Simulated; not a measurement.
# BF2: one candidate structure, part 2 of 3

Aim: relax BF2 from this start, random cell with space group Cmmm (No. 65), and see where it ends.

DFT PBE, scalar-relativistic, plane waves, PAW. Earlier steps stand in the parts before.

### 3 A loose first relaxation (candidate A)

input.yaml reads:

```yaml
crystal:
  lattice:
    - [2.3180598063, -3.7500812219, 0.0]
    - [2.3180598063, 3.7500812219, 0.0]
    - [0.0, 0.0, 7.2348088681]
  atoms:
    - { symbol: B, position: [0.8848405185, 0.1151594815, 0.5] }
    - { symbol: B, position: [0.1151594815, 0.8848405185, 0.5] }
    - { symbol: F, position: [0.2182659346, 0.2182659346, 0.3584834061] }
    - { symbol: F, position: [0.7817340654, 0.7817340654, 0.3584834061] }
    - { symbol: F, position: [0.2182659346, 0.2182659346, 0.6415165939] }
    - { symbol: F, position: [0.7817340654, 0.7817340654, 0.6415165939] }
basis:
  ecutwfc: 420
kpoints:
  mp_grid: { grid: [4, 4, 4] }
hamiltonian:
  xc: pbe
scf:
  occupations: { method: gaussian, width: 0.1 }
  lower_state_search: "off"
output:
  forces: true
  stress: true
  eigenvalues: true
relax:
  adjacent_minimum: "off"
  f_tol: 0.04
  max_steps: 70
  cell: { stress_tol: 0.4 }
```

Run with:

```console
$ dft run input.yaml --threads 1 --pin off --max-ram 2560MiB --backend cpu --events-out ev --progress --plain --runs-dir out
```

Output:

```text
Warning: RAYON_NUM_THREADS=1 ignored (pool sized by the plan → 1); use --threads N
Engine: dft, x86_64-unknown-linux-gnu
Pseudopotentials: kind: paw
Pseudopotential: B, paw, valence charge 3, recommended cutoff 420 eV (normal), B.paw
Pseudopotential: F, paw, valence charge 7, recommended cutoff 420 eV (normal), F.paw
Functional definition: PBE
  parameter kappa = 0.804
  parameter beta = 0.06672455060314922
  exchange = pbe_x(kappa = kappa, mu = beta*pi^2/3)
  correlation = pbe_c(beta = beta)
Crystal: 6 atoms, lattice volume = 125.783 Å³
Basis set: ecut = 420 eV, 2455 PW (Γ), exchange–correlation on 60×60×100 points (8 copies of the dense FFT grid, shifted against one another)
Bands: 23, of which v1, the nominal top of the filled ones, is band 17 counted from 1 (16 counted from 0)
Symmetry: 8 space group operations
Space group: Cmmm (ITA 65), of the structure as read, at distance tolerance 5.0e-5 Å
k-points: 21 of 64
Non-local potential: B, projectors of the file, l = 0: 2, l = 1: 2, l = 2: 1
Non-local potential: F, projectors of the file, l = 0: 2, l = 1: 2, l = 2: 1
PAW form: soft (Blöchl's): semilocal exchange-correlation on the pseudo side does not see the compensation charge
PAW one-centre angular grid: B, 110 points (default); XC on 64 Gauss nodes
PAW one-centre angular grid: F, 110 points (default); XC on 64 Gauss nodes
Initial density: superposition of atomic densities (neutral atoms: chi_scale 0, normalization atom), corrected by the library's trained network
Initial wavefunctions: pseudopotential atomic-orbital guess
Functional: x = pbe(κ = 0.804, μ = 0.2195149727645171), c = pbe(β = 0.06672455060314922)
SCF iter   1: F=—  HF=-3537.132596 eV  |F-HF|=—  |Δ(HF+E_count)|=         —  Δρ=1.54e-2  dr2=3.45e-1  ethr=1.77e-3  ⟨swp⟩=5.4  Hψ=2227  notcnv=0  defer=7
preconditioner: auto → Resta (q_TF=auto, 2.194 Å⁻¹)  ε∞=2.7  [insulator: Δε(μ)=0.361 eV  Ē_g=14.885 eV  σ=0.100 eV  W_gap=0.99  n_scr=22 (ndim 8)  ℏωp=19.3 eV  f_vac=0.458  D(μ)=0.08/eV (n_scr^D=0)  ε∞_Penn≈2.7  vacuum switching on, ρ_ref=1.6e-2 e/Å³]
SCF iter   2: F=—  HF=-3537.051906 eV  |F-HF|=—  |Δ(HF+E_count)|=   8.07e-2  Δρ=7.90e-3  dr2=4.03e-2  ethr=1.02e-3  ⟨swp⟩=2.9  Hψ=983  notcnv=0  defer=30
SCF iter   3: F=—  HF=-3537.042286 eV  |F-HF|=—  |Δ(HF+E_count)|=   9.62e-3  Δρ=2.53e-3  dr2=8.86e-3  ethr=1.18e-4  ⟨swp⟩=2.0  Hψ=802  notcnv=0  defer=30
SCF iter   4: F=—  HF=-3537.040585 eV  |F-HF|=—  |Δ(HF+E_count)|=   1.70e-3  Δρ=9.08e-4  dr2=1.12e-3  ethr=2.61e-5  ⟨swp⟩=2.0  Hψ=497  notcnv=0  defer=30
SCF iter   5: F=—  HF=-3537.040398 eV  |F-HF|=—  |Δ(HF+E_count)|=   1.87e-4  Δρ=1.33e-4  dr2=3.01e-5  ethr=3.29e-6  ⟨swp⟩=3.0  Hψ=792  notcnv=0  defer=30
SCF iter   6: F=—  HF=-3537.040225 eV  |F-HF|=—  |Δ(HF+E_count)|=   1.73e-4  Δρ=2.40e-5  dr2=4.66e-7  ethr=8.86e-8  ⟨swp⟩=2.0  Hψ=695  notcnv=0  defer=30
SCF iter   7: F=-3537.040225 eV  HF=-3537.040225 eV  |F-HF|=9.08e-10  |Δ(HF+E_count)|=   3.82e-9  Δρ=3.63e-6  dr2=8.02e-9  ethr=2.94e-10  ⟨swp⟩=10.3  Hψ=2411  notcnv=0
SCF 1 converged in 7 iterations: F = -3537.040225 eV  dr2 = 8.02e-9
relax step   1: F+E_penalty+E_count = -3537.04022494 eV  Δ(F+E_penalty+E_count) = +0.000e0 eV  max|allowed force component| = 1.867e-2 eV/Å  Δτ_max = 0.0000 Å  P = +0.132 GPa  Ω = 125.783 Å³  (7 SCF iters, dr2 threshold 1.00e-7 eV, accepted)
Initial density: handed on by an earlier stage of this run
Initial wavefunctions: pseudopotential atomic-orbital guess (no wavefunctions were taken with the density)
iter 1 solved again at ethr=2.61e-7 eV; its pass at ethr=3.10e-3 eV (dr2=8.87e-5 eV) is discarded
SCF iter   1: F=—  HF=-3537.040394 eV  |F-HF|=—  |Δ(HF+E_count)|=         —  Δρ=6.59e-6  dr2=2.73e-8  ethr=2.61e-7  ⟨swp⟩=3.0  Hψ=3451  notcnv=0
eigensolver tolerance schedule: the retry pair's looser diagonalisation over-reported the residual by 3244.46 of it (diagonalisation noise at 0.38 of the residual, at the tolerance the schedule requests for it); recorded, not acted on — ethr = c·dr2/N_el stays at c = 1.0e-1
preconditioner: auto → Resta (q_TF=auto, 2.194 Å⁻¹)  ε∞=2.8  [insulator: Δε(μ)=0.392 eV  Ē_g=14.155 eV  σ=0.100 eV  W_gap=0.99  n_scr=22 (ndim 8)  ℏωp=18.7 eV  f_vac=0.459  D(μ)=0.04/eV (n_scr^D=0)  ε∞_Penn≈2.8  vacuum switching on, ρ_ref=1.5e-2 e/Å³]
SCF iter   2: F=—  HF=-3537.040225 eV  |F-HF|=—  |Δ(HF+E_count)|=   1.69e-4  Δρ=4.84e-6  dr2=1.30e-8  ethr=8.04e-11  ⟨swp⟩=3.5  Hψ=1183  notcnv=0
SCF iter   3: F=-3537.040225 eV  HF=-3537.040225 eV  |F-HF|=6.32e-9  |Δ(HF+E_count)|=   4.09e-9  Δρ=3.23e-6  dr2=3.75e-9  ethr=1.13e-11  ⟨swp⟩=4.0  Hψ=1963  notcnv=0
SCF 2 converged in 3 iterations: F = -3537.040225 eV  dr2 = 3.75e-9
relax step   2: F+E_penalty+E_count = -3537.04022494 eV  Δ(F+E_penalty+E_count) = -2.090e-9 eV  max|allowed force component| = 1.869e-2 eV/Å  Δτ_max = 0.0000 Å  P = +0.132 GPa  Ω = 125.783 Å³  stress off target by 3.38e-1 GPa  SCF on the basis re-selected at this cell (its energy is not comparable with the rows above)  (3 SCF iters)
basis re-selected at this cell: Δ(F+E_penalty+E_count) = -2.090e-9 eV, ΔP = -0.000 GPa vs the last step (what re-selecting the basis moved, of the pressure what is left beyond the Pulay correction that the steps carried, after the strain that the cell walked since its last selection, with what the two solves' SCF thresholds leave and, on support functions, any second-order correction that the steps lacked; it is no measure of the basis error at this ecutwfc). This SCF's stress stands 3.38e-1 GPa from its target on what of the cell is left free (relax.cell.stress_tol is 4.00e-1 GPa) and its largest allowed force component is 1.87e-2 eV/Å (relax.f_tol is 4.00e-2 eV/Å): within both
SCF converged after 3 iterations
Free energy (F): -3537.040225 eV
Harris-Foulkes:  -3537.040225 eV  (|F-HF|=6.32e-9)
Internal energy: -3537.040013 eV  (E = F + TS)
E sigma→0 (E₀):  -3537.040119 eV
Entropy (-TS):   -0.000212 eV (-0.035 meV/atom)
Fermi energy:    -1.215011 eV
--- Per-component energies (eV) ---
  E_band       = -394.094465
  E_kinetic    = 906.535363
  E_local      = -4994.756454  (includes V_loc(G=0)·N_el)
  E_nonlocal   = 316.316650
  E_hartree    = 2059.874655
  E_xc         = -375.546734
  E_vxc        = -475.226411  (∫ρ·V_xc dr)
  E_paw        = -956.669120  (= ΣΔE_a)
  E_vpaw       = -266.721748  (= ΣTr[D̂ρ^β])
  E_aug_tail   = 0.008310  (compensation charges beyond the density's cutoff)
  E_ewald      = -492.802682
  E_smearing   = -0.000212  (= −TS)
  E_closure    = -0.000000  (closes the sum)
  Σ components = -3537.040225   (vs F -3537.040225, Δ=0.00e0)
--- Forces (eV/Å), atoms counted from 1 ---
  atom   1  B     -0.00000000    -0.00670770    -0.00000000
  atom   2  B      0.00000000     0.00670770     0.00000000
  atom   3  F     -0.00291353     0.00000000    -0.01868871
  atom   4  F      0.00291353     0.00000000    -0.01868871
  atom   5  F     -0.00291353     0.00000000     0.01868871
  atom   6  F      0.00291353     0.00000000     0.01868871
  max |Σ_I F_I| component: 2.60e-17 eV/Å
--- Stress (GPa, compression-positive) ---
       -0.031942      -0.000000       0.000000
       -0.000000       0.338141      -0.000000
        0.000000      -0.000000       0.088825
  P = ⅓ Tr σ = 0.1317 GPa (1.317 kbar)
--- Band table (eV; the first three rows and the last of 21) ---
  k-point 0: bands = ["-27.9113", "-26.0853", "-25.8712", "-24.4489", "-12.5436", "-9.3435", "-9.1812", "-8.7231", "-8.3189", "-8.0577", "-7.8941", "-6.1969", "-5.4227", "-5.2392", "-4.6937", "-3.7997", "-3.7531", "-0.0622", "2.4208", "3.0647", "4.1863", "4.6856", "5.2252"]
  k-point 1: bands = ["-27.9113", "-26.0854", "-25.8712", "-24.4489", "-12.5430", "-9.3434", "-9.1818", "-8.7227", "-8.3171", "-8.0580", "-7.8944", "-6.1972", "-5.4308", "-5.2407", "-4.6937", "-3.7969", "-3.7538", "-0.0619", "2.4714", "2.8950", "4.1862", "5.0481", "5.2215"]
  k-point 2: bands = ["-27.9112", "-26.0854", "-25.8712", "-24.4490", "-12.5424", "-9.3432", "-9.1825", "-8.7223", "-8.3154", "-8.0578", "-7.8947", "-6.1976", "-5.4391", "-5.2420", "-4.6935", "-3.7941", "-3.7544", "-0.0616", "2.5866", "2.6873", "4.1863", "5.2177", "5.4780"]
  k-point 20: bands = ["-27.8889", "-26.0700", "-25.8890", "-24.4579", "-12.5531", "-10.1701", "-9.2287", "-8.7798", "-8.2970", "-8.2085", "-7.6848", "-6.0618", "-5.4123", "-5.2499", "-4.6869", "-3.7548", "-1.4031", "-0.5815", "2.5901", "3.3097", "4.9009", "5.3564", "6.4631"]
--- Relaxed structure (1 steps of the walk, 1 accepted, 1 SCFs on fresh bases) ---
  F+E_penalty+E_count = -3537.04022494 eV   max|allowed force component| = 1.869e-2 eV/Å   (the final SCF, on the basis selected at the relaxed cell)
  cell:  # Å, volume = 125.7831 Å³
    - [2.3180598063, -3.7500812219, 0.0]
    - [2.3180598063, 3.7500812219, 0.0]
    - [0.0, 0.0, 7.2348088681]
  atoms:
    - { symbol: B, position: [0.8848405185, 0.1151594815, 0.5000000000000001] }
    - { symbol: B, position: [0.1151594815, 0.8848405185, 0.5000000000000001] }
    - { symbol: F, position: [0.21826593459999996, 0.21826593459999996, 0.35848340610000007] }
    - { symbol: F, position: [0.7817340654, 0.7817340654, 0.35848340610000007] }
    - { symbol: F, position: [0.21826593459999996, 0.21826593459999996, 0.6415165939000002] }
    - { symbol: F, position: [0.7817340654, 0.7817340654, 0.6415165939000002] }
```

Run time: 7.5 s. Hardware: 1 thread of Intel Xeon at 2.70GHz, shared host; peak memory 0.39 GiB.

The steps of the relaxation:

```
step  E - E(step 1) (eV/cell)  largest force component (eV/Å)  pressure (GPa)  volume (Å³)
   1                   0.0000                          0.0187            0.13       125.78
   2                   0.0000                          0.0187            0.13       125.78
```

Step 1 is the start. Step 2 repeats the geometry before it on a plane-wave basis chosen anew for that cell, so its energy need not be comparable with the rows above.

Lengths and angles in the start's conventional setting:

|  | before | after | change |
| --- | --- | --- | --- |
| a (Å) | 4.636 | 4.636 | 0.0 % |
| b (Å) | 7.500 | 7.500 | 0.0 % |
| c (Å) | 7.235 | 7.235 | 0.0 % |
| volume (Å³/atom) | 20.96 | 20.96 | 0.0 % |
| shortest distance (Å) | 1.679 | 1.679 | 0.0 % |
| space group (0.01 Å) | Cmmm | Cmmm | same |

Forces and stress were held to the start's 8 operations: a distortion of lower symmetry was not tested.

[end of part 2 of 3]
